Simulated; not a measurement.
# Rb2Ni: what a guessed cell relaxes into

The task: take a trial cell of Rb2Ni to zero force and stress.

Program: an electronic-structure code. Level of theory: DFT PBE, scalar-relativistic, plane waves, PAW. These are calculated values, not measurements.

### 1 The structure to begin with

It takes space group R-3m (No. 166, trigonal). The conventional cell has a = 4.226 Å, b = 4.226 Å, c = 20.944 Å, α = 90.00°, β = 90.00°, γ = 120.00°. Rb (site symmetry 3m) has 3 Ni at 2.91 Å as nearest neighbours. Ni (site symmetry -3m) has 6 Rb at 2.91 Å as nearest neighbours.

As a file:

```
CELL_PARAMETERS angstrom
2.11303 1.21996 6.98118
-2.11303 1.21996 6.98118
0.00000 -2.43992 6.98118
ATOMIC_POSITIONS crystal
Rb 0.25793 0.25793 0.25793
Rb 0.74207 0.74207 0.74207
Ni 0.00000 0.00000 0.00000
```

Recipe of the guess: species swapped into a database cell of Y2C (R-3m, No. 166), with Rb on the Y sites and Ni on the C sites. The dimensions are guesses.

### 2 The guess as it stands, on a coarse mesh

input.yaml

```yaml
crystal:
  lattice:
    - [2.11303054, 1.21995875, 6.98118072]
    - [-2.11303054, 1.21995875, 6.98118072]
    - [0.0, -2.43991751, 6.98118072]
  atoms:
    - { symbol: Rb, position: [0.25793001, 0.25793001, 0.25793001] }
    - { symbol: Rb, position: [0.74206999, 0.74206999, 0.74206999] }
    - { symbol: Ni, position: [0.0, 0.0, 0.0], spin: 2.0 }
basis:
  ecutwfc: 420
kpoints:
  mp_grid: { grid: [6, 6, 6] }
hamiltonian:
  xc: pbe
scf:
  occupations: { method: gaussian, width: 0.1 }
  lower_state_search: "off"
output:
  forces: true
  stress: true
  eigenvalues: true
  populations: true
magnetization:
  spin_polarized: true
```

The run is started by

```bash
$ dft run input.yaml --threads 1 --pin off --max-ram 2560MiB --backend cpu --events-out ev --progress --plain --runs-dir out
```

What it wrote, shortened:

```text
Warning: RAYON_NUM_THREADS=1 ignored (pool sized by the plan → 1); use --threads N
[...]
Pseudopotentials: kind: paw
Pseudopotential: Rb, paw, valence charge 9, recommended cutoff 420 eV (normal), Rb.paw
Pseudopotential: Ni, paw, valence charge 18, recommended cutoff 420 eV (normal), Ni.paw
Functional definition: PBE
[...]
Crystal: 3 atoms, lattice volume = 107.977 Å³
Basis set: ecut = 420 eV, 2111 PW (Γ), FFT grids on a1−a3, a2−a3, a3, exchange–correlation on 60×60×100 points (8 copies of the dense FFT grid, shifted against one another)
Bands: 23, of which v1, the nominal top of the filled ones, is band 18 counted from 1 (17 counted from 0)
Symmetry: 12 space group operations
[...]
E sigma→0 (E₀):  -12371.388773 eV
Entropy (-TS):   -0.019174 eV (-6.391 meV/atom)
Fermi energy:    5.959411 eV
[...]
--- Forces (eV/Å), atoms counted from 1 ---
  atom   1  Rb     0.00000000     0.00000000    -0.89836349
  atom   2  Rb     0.00000000    -0.00000000     0.89836349
  atom   3  Ni    -0.00000000     0.00000000    -0.00000000
[...]
--- Stress (GPa, compression-positive) ---
        6.595095       0.000000       0.000000
        0.000000       6.595095       0.000000
        0.000000       0.000000       4.868284
  P = ⅓ Tr σ = 6.0195 GPa (60.195 kbar)
--- Band table (eV; the first three rows and the last of 64) ---
[... band rows left out ...]
[...]
--- Löwdin populations: 3 sites ---
  site symbol       q [e]    m [muB]
     0     Rb      8.5052    -0.0186
     1     Rb      8.5052    -0.0186
     2     Ni     18.5047     0.2268
  spilling = 0.013467 (of n_electrons = 36.000000)
```

Run time: 9 s. Hardware: 1 thread of Intel Xeon 6975P-C (Granite Rapids), shared host; peak memory 0.49 GiB.

Per atom:

```csv
atom,moment in the atom's sphere (μB),Löwdin electrons
Rb1,0.00,8.51
Rb2,0.00,8.51
Ni3,0.22,18.50
```

The Löwdin counts miss 0.48 of the 36 electrons, which the atomic orbitals do not span, so they are no charges.

From the probe: pressure 6.0 GPa, largest force 0.90 eV/Å, gap on this mesh none (metal). A cheap, loose relaxation comes first.

[end of part 1 of 4]
